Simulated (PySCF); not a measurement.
# LaH₃: one geometry, many levels of theory

How much do the numbers for LaH₃ (singlet) hang on the method? All levels run at one geometry, the PBE0 minimum.

The runs use PySCF 2.14.0; several methods, basis La def2-TZVP with ECP46, H def2-TZVP, scalar-relativistic core potentials, no spin–orbit coupling, density fitting.

### Step 1. Where the work starts

4 atoms, charge 0, spin multiplicity 1.

Bond lengths: La1–H2 2.116 Å, La1–H3 2.116 Å, La1–H4 2.116 Å. Angles: H2–La1–H3 110.8°, H2–La1–H4 110.8°, H3–La1–H4 110.8°.

Z-matrix (Å, degrees; charge 0 multiplicity 1):
```
La
H  1 2.1160
H  1 2.1160 2 110.80
H  1 2.1160 2 110.80 3 123.42
```

### Step 2. CCSD(T)

The steps are one call of a driver around PySCF; scf.py gives each level's set-up. Each SCF starts from the density of the minimum. The driver also runs the species with one electron less or more at the same geometry (cation multiplicity 2, anion multiplicity 2); their logs are not shown.

Contents of scf.py:

```python
from pyscf import gto, scf, dft
mol = gto.M(atom='''
La    -0.000000     0.000000     0.014007
H      2.011287    -0.000012    -0.643496
H     -1.005633     1.741832    -0.643496
H     -1.005654    -1.741820    -0.643496''',
    basis={'La': 'def2-TZVP', 'H': 'def2-TZVP'},
    ecp={'La': 'def2-TZVP'},
    charge=0, spin=0)
mf = scf.RHF(mol)
aux = {'La': 'def2-universal-JKFIT', 'H': 'def2-universal-JKFIT'}
mf = mf.density_fit(auxbasis=aux)
mf.conv_tol = 1e-08
mf.diis_space = 10
mf.max_cycle = 60
mf.verbose = 4
mf.kernel()
from pyscf import cc
mycc = cc.CCSD(mf, frozen=0).run()
mycc.ccsd_t()
```

Command:

```sh
$ OMP_NUM_THREADS=4 python axn.py task.json out
```

Log:

```text
init E= -32.8106477864324
  HOMO = -0.342658181366815  LUMO = 0.00543530423145344  gap/eV = 9.47211
cycle= 1 E= -32.8207662154486  delta_E= -0.0101  |g|= 0.0383  |ddm|= 0.446
  HOMO = -0.351120912622918  LUMO = -0.00426020295130702  gap/eV = 9.43856
cycle= 2 E= -32.8215993250362  delta_E= -0.000833  |g|= 0.01  |ddm|= 0.0804
  HOMO = -0.350944994257827  LUMO = -0.00393706578788744  gap/eV = 9.44257
cycle= 3 E= -32.8217117209607  delta_E= -0.000112  |g|= 0.0033  |ddm|= 0.0256
  HOMO = -0.351411633285021  LUMO = -0.00476520369037403  gap/eV = 9.43273
cycle= 4 E= -32.8217237719442  delta_E= -1.21e-05  |g|= 0.000847  |ddm|= 0.0106
  HOMO = -0.35149196125654  LUMO = -0.00476637460043361  gap/eV = 9.43488
cycle= 5 E= -32.8217248466112  delta_E= -1.07e-06  |g|= 0.000278  |ddm|= 0.0035
  HOMO = -0.351477176502005  LUMO = -0.00478713019396571  gap/eV = 9.43392
cycle= 6 E= -32.8217249569137  delta_E= -1.1e-07  |g|= 7.78e-05  |ddm|= 0.00105
  HOMO = -0.351487086216674  LUMO = -0.00478947913425376  gap/eV = 9.43412
cycle= 7 E= -32.8217249682162  delta_E= -1.13e-08  |g|= 1.93e-05  |ddm|= 0.000268
  HOMO = -0.351486289302504  LUMO = -0.00478822412136171  gap/eV = 9.43413
cycle= 8 E= -32.8217249688723  delta_E= -6.56e-10  |g|= 3.22e-06  |ddm|= 7.1e-05
  HOMO = -0.351486116526305  LUMO = -0.00478823889072899  gap/eV = 9.43413
Extra cycle  E= -32.821724968885  delta_E= -1.26e-11  |g|= 1.46e-06  |ddm|= 6.35e-06
converged SCF energy = -32.821724968885
CCSD nocc = 7, nmo = 58
Init t2, MP2 energy = -33.0400981236972  E_corr(MP2) -0.218373154812241
RCCSD converged
E(RCCSD) = -33.06569258845214  E_corr = -0.2439676195671779
RCCSD(T) correction = -0.00586438602382672
```

This level, with the species of one electron less or more, ran for 70 s (4 threads of Intel Xeon, shared host).

* energy: -33.071557 Eh
* one electron less (charge +1): -32.746795 Eh (doublet, ⟨S²⟩ 0.90)
* one electron more (charge -1): -33.093308 Eh (doublet, ⟨S²⟩ 0.75)
* MP2 correlation in its own fitting basis (same spin, opposite spin): -0.21893 Eh (-0.04845, -0.17048)
* CCSD, (T): -0.24397, -0.00586 Eh; T1 0.017, D1 0.039

### Step 3. HF

scf.py, as its differences from that of step 2:

```diff
@@ -18,3 +17,0 @@
-from pyscf import cc
-mycc = cc.CCSD(mf, frozen=0).run()
-mycc.ccsd_t()
```

The SCF cycles repeat those of step 2.

This level, with the species of one electron less or more, took 0.6 s.

```
energy                        : -32.821725 Eh
one electron less (charge +1) : -32.499459 Eh (doublet, ⟨S²⟩ 0.90)
one electron more (charge -1) : -32.837093 Eh (doublet, ⟨S²⟩ 0.75)
Mulliken charge of La1        : +1.16 e
```

### Step 4. MP2

scf.py, as its differences from that of step 3:

```diff
@@ -17,0 +18,2 @@
+from pyscf.mp import dfmp2
+dfmp2.DFMP2(mf, frozen=0).kernel()  # the driver gives MP2 a fitting basis of its own (RI)
```

The SCF cycles repeat those of step 2.

This level, with the species of one electron less or more, took 0.5 s.

- energy: -33.040653 Eh
- one electron less (charge +1): -32.706961 Eh (doublet, ⟨S²⟩ 0.90)
- one electron more (charge -1): -33.061637 Eh (doublet, ⟨S²⟩ 0.75)
- MP2 correlation in its own fitting basis (same spin, opposite spin): -0.21893 Eh (-0.04845, -0.17048)

### Step 5. PBE0

scf.py, as its differences from that of step 4:

```diff
@@ -10 +10,3 @@
-mf = scf.RHF(mol)
+mf = dft.RKS(mol, xc='PBE0')
+mf.grids.atom_grid = (75, 302)
+mf.grids.prune = None
@@ -18,2 +19,0 @@
-from pyscf.mp import dfmp2
-dfmp2.DFMP2(mf, frozen=0).kernel()  # the driver gives MP2 a fitting basis of its own (RI)
```

Log:

```text
init E= -33.2851227161576
  HOMO = -0.247812659193887  LUMO = -0.0734250756850312  gap/eV = 4.74533
cycle= 1 E= -33.2851227161579  delta_E= -2.63e-13  |g|= 9.83e-07  |ddm|= 2.39e-06
  HOMO = -0.247812730708192  LUMO = -0.0734250146314133  gap/eV = 4.74533
Extra cycle  E= -33.2851227161578  delta_E= 6.39e-14  |g|= 8.89e-07  |ddm|= 1.88e-06
converged SCF energy = -33.2851227161578
```

This level, with the species of one electron less or more, took 4.2 s.

```
energy                        : -33.285123 Eh
one electron less (charge +1) : -32.960679 Eh (doublet, ⟨S²⟩ 0.77)
one electron more (charge -1) : -33.311030 Eh (doublet, ⟨S²⟩ 0.75)
Mulliken charge of La1        : +0.87 e
```

### Step 6. PBE

scf.py, as its differences from that of step 5:

```diff
@@ -10 +10 @@
-mf = dft.RKS(mol, xc='PBE0')
+mf = dft.RKS(mol, xc='PBE')
```

Log:

```text
init E= -33.2999201321397
  HOMO = -0.205083394018103  LUMO = -0.103831188846009  gap/eV = 2.75521
cycle= 1 E= -33.300850081285  delta_E= -0.00093  |g|= 0.0334  |ddm|= 0.242
  HOMO = -0.206077595846587  LUMO = -0.095374861672997  gap/eV = 3.01237
cycle= 2 E= -33.3003520382022  delta_E= 0.000498  |g|= 0.0462  |ddm|= 0.149
  HOMO = -0.206066190647733  LUMO = -0.100710858993483  gap/eV = 2.86686
cycle= 3 E= -33.3013867125354  delta_E= -0.00103  |g|= 0.0016  |ddm|= 0.0878
  HOMO = -0.206010784694524  LUMO = -0.100704691901875  gap/eV = 2.86552
cycle= 4 E= -33.3013874092673  delta_E= -6.97e-07  |g|= 0.000387  |ddm|= 0.00187
  HOMO = -0.205957769284234  LUMO = -0.100660986532608  gap/eV = 2.86527
cycle= 5 E= -33.3013874650654  delta_E= -5.58e-08  |g|= 5.44e-05  |ddm|= 0.000685
  HOMO = -0.205977534063854  LUMO = -0.1006697619594  gap/eV = 2.86557
cycle= 6 E= -33.301387466617  delta_E= -1.55e-09  |g|= 2.92e-06  |ddm|= 0.000102
  HOMO = -0.205976786061787  LUMO = -0.100669270799182  gap/eV = 2.86556
Extra cycle  E= -33.3013874666196  delta_E= -2.68e-12  |g|= 1.84e-06  |ddm|= 9.74e-06
converged SCF energy = -33.3013874666196
```

This level, with the species of one electron less or more, ran for 56 s (4 threads of Intel Xeon, shared host).

| Item | Value |
| --- | --- |
| energy | -33.301387 Eh |
| one electron less (charge +1) | -32.987145 Eh (doublet, ⟨S²⟩ 0.76) |
| one electron more (charge -1) | -33.327254 Eh (doublet, ⟨S²⟩ 0.75) |
| Mulliken charge of La1 | +0.76 e |

### Step 7. B3LYP

scf.py, as its differences from that of step 6:

```diff
@@ -10 +10 @@
-mf = dft.RKS(mol, xc='PBE')
+mf = dft.RKS(mol, xc='B3LYP')
```

Log:

```text
init E= -33.3185014875436
  HOMO = -0.241058509741704  LUMO = -0.0834712616740758  gap/eV = 4.28817
cycle= 1 E= -33.3191972203259  delta_E= -0.000696  |g|= 0.00888  |ddm|= 0.126
  HOMO = -0.241820960212877  LUMO = -0.0867099204307822  gap/eV = 4.22079
cycle= 2 E= -33.3192126906214  delta_E= -1.55e-05  |g|= 0.00796  |ddm|= 0.0401
  HOMO = -0.24171921069061  LUMO = -0.085433032725784  gap/eV = 4.25276
cycle= 3 E= -33.3192426264181  delta_E= -2.99e-05  |g|= 0.000586  |ddm|= 0.0171
  HOMO = -0.241804060301937  LUMO = -0.0855113269026697  gap/eV = 4.25294
cycle= 4 E= -33.3192427342443  delta_E= -1.08e-07  |g|= 0.000289  |ddm|= 0.0012
  HOMO = -0.241830324142585  LUMO = -0.08550704665457  gap/eV = 4.25377
cycle= 5 E= -33.319242762552  delta_E= -2.83e-08  |g|= 4.23e-05  |ddm|= 0.000319
  HOMO = -0.241818949214097  LUMO = -0.0855059225275061  gap/eV = 4.25349
cycle= 6 E= -33.3192427637491  delta_E= -1.2e-09  |g|= 7.81e-06  |ddm|= 0.000112
  HOMO = -0.241822484431171  LUMO = -0.0855078623577785  gap/eV = 4.25354
Extra cycle  E= -33.3192427638056  delta_E= -5.64e-11  |g|= 4.03e-06  |ddm|= 3.37e-05
converged SCF energy = -33.3192427638056
```

This level, with the species of one electron less or more, took 8.6 s.

| Quantity | Value |
| --- | --- |
| energy | -33.319243 Eh |
| one electron less (charge +1) | -32.994252 Eh (doublet, ⟨S²⟩ 0.77) |
| one electron more (charge -1) | -33.346530 Eh (doublet, ⟨S²⟩ 0.75) |
| Mulliken charge of La1 | +0.89 e |

### Step 8. Comparison of the levels

| level | vertical ionisation energy (eV) | vertical electron affinity (eV) | −ε(HOMO) (eV) | gap (eV) | dipole (D) | wall time |
| --- | --- | --- | --- | --- | --- | --- |
| CCSD(T) | 8.84 | 0.59 | – | – | – | 70 s |
| HF | 8.77 | 0.42 | 9.56 | 9.43 | 5.58 | 0.6 s |
| MP2 | 9.08 | 0.57 | – | – | – | 0.5 s |
| PBE0 | 8.83 | 0.70 | 6.74 | 4.75 | 4.84 | 4.2 s |
| PBE | 8.55 | 0.70 | 5.60 | 2.87 | 4.56 | 56 s |
| B3LYP | 8.84 | 0.74 | 6.58 | 4.25 | 4.86 | 8.6 s |

Times are for 4 threads of Intel Xeon, shared host; PBE0 starts from its own converged density, so its time is not comparable. A dash stands where a species or a free atom was not run at that level, or the quantity is not defined.

### Step 9. What came out

```
                           quantity                       value
vertical ionisation energy, CCSD(T)                     8.84 eV
vertical electron affinity, CCSD(T)                     0.59 eV
                         gap, range  2.87 (PBE) to 9.43 (HF) eV
                             T1, D1                0.017, 0.039
               T1, D1 of the cation                0.091, 0.428
                T1, D1 of the anion                0.024, 0.108
```

**Reading.** Against CCSD(T), the vertical ionisation energy is best met by B3LYP (+0.01 eV) and worst by PBE (-0.29 eV). For the vertical electron affinity, MP2 comes nearest to CCSD(T) (-0.02 eV) and HF is farthest (-0.17 eV). PBE's −ε(HOMO), 5.6 eV, falls 3.2 eV short of the ionisation energy, while its energy difference gives 8.6 eV. T1 of the cation is large, so the CCSD(T) value that rests on it is in doubt and small misses rank nothing. Without diffuse functions electron affinities tend to come out too low. The stability of the closed-shell solution was not tested. Spin–orbit coupling is left out.
